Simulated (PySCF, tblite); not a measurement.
# C₄H₁₃BrSi₂: geometry, infrared bands and NMR shifts

Aim: predict the infrared bands and NMR shifts of C₄H₁₃BrSi₂ (`C[SiH](C)[SiH2]CCBr`).

Programs: tblite 0.8.0 and PySCF 2.14.0, with density-fitted response routines of our own. Each step states its level of theory. These are calculated values for one molecule in the gas phase, unless marked as measured. Atoms count from 0, in the outputs and in this text.

## Step 1: The starting structure

20 atoms, charge 0, multiplicity 1; geometry from: force field or distance geometry start.

Bonds of the start (Å): C0–Si1 1.85, Si1–C2 1.85, Si1–Si3 2.32, Si3–C4 1.86, C4–C5 1.51, C5–Br6 1.96, C0–H7 1.10, C0–H8 1.10, C0–H9 1.09, Si1–H10 1.48, C2–H11 1.09, C2–H12 1.08, C2–H13 1.10, Si3–H14 1.50, Si3–H15 1.48, C4–H16 1.10, C4–H17 1.10, C5–H18 1.09, C5–H19 1.10.

## Step 2: Relaxing the molecule with GFN2-xTB

Job settings and geometry (Å):

```
{"job": {"kind": "relax", "xc": "GFN2-xTB", "basis": "xTB"}, "charge": 0, "multiplicity": 1}
C     -1.992500     1.249800     0.487800
Si    -1.475200    -0.176500    -0.566300
C     -2.569500    -1.650100    -0.326300
Si     0.687200    -0.769600     0.035800
C      1.821200     0.681100    -0.216300
C      3.272600     0.412600     0.124600
Br     4.335700     2.022000    -0.197200
H     -1.987000     1.001300     1.557100
H     -3.012500     1.563500     0.232400
H     -1.347100     2.114400     0.350600
H     -1.477400     0.224800    -1.988500
H     -2.595600    -1.984000     0.714200
H     -2.261800    -2.488400    -0.938500
H     -3.603700    -1.404400    -0.614800
H      0.714000    -1.167300     1.477900
H      1.145300    -1.927800    -0.762200
H      1.454000     1.530000     0.375400
H      1.749800     0.987800    -1.273600
H      3.718000    -0.371400    -0.485300
H      3.419200     0.162900     1.189600
```

On the command line:

```bash
OMP_NUM_THREADS=1 python probes_run.py task.json out
```

The driver reads the jobs from task.json and runs them one after another.

**Question.** This job is followed by: GFN2-xTB harmonic vibrations, gas phase; GIAO PBE0/pcSseg-1 NMR shielding, non-relativistic, gas phase. Predict these results of the whole session: strongest single infrared mode (GFN2-xTB); zero-point energy (GFN2-xTB); 13C shifts against TMS (PBE0/pcSseg-1, means over atoms taken as alike); 1H shifts against TMS (PBE0/pcSseg-1, means over atoms taken as alike); 29Si shifts against TMS (PBE0/pcSseg-1); 79Br shifts against HBr (PBE0/pcSseg-1).

As calculated:

| quantity | value |
| --- | --- |
| strongest single infrared mode (GFN2-xTB) | 2170 cm⁻¹, 494 km/mol |
| zero-point energy (GFN2-xTB) | 96.3 kcal/mol |
| 13C shifts against TMS (PBE0/pcSseg-1, means over atoms taken as alike) | 47.2, 19.8, -4.2 ppm |
| 1H shifts against TMS (PBE0/pcSseg-1, means over atoms taken as alike) | 4.37, 3.66, 3.63, 1.29, 0.22 ppm |
| 29Si shifts against TMS (PBE0/pcSseg-1) | -45.4, -74.3 ppm |
| 79Br shifts against HBr (PBE0/pcSseg-1) | 442 ppm |

**Reading.** The optimisation took 64 steps and gained 0.182 eV; among the close pairs (by a distance rule), C0–Si1 changed most, from 1.847 to 1.907 Å. All 54 modes are real, so the xTB geometry is a minimum. The strongest single mode, at 2170 cm⁻¹, moves mainly H14. Unscaled tight-binding wavenumbers are off by several per cent, some by more. Its intensities can rank the bands wrongly. C5 stands next to heavy halogen, whose spin-orbit shielding this run leaves out, so the computed shift lies too far downfield, most of all for carbon beside Br or I. At PBE0/pcSseg-1: The widest tensor belongs to Br6: span 1482 ppm, with a paramagnetic part of -940 ppm. Spin-orbit coupling is left out, which matters for shieldings and couplings at and beside the heavy atoms.

Wall times with 20 atoms in the input: PBE0/pcSseg-1 NMR shielding in PySCF, 46 s, on one thread of Arm Neoverse V1. The times give a sense of scale. The hosts were shared with other jobs, which can slow a run.
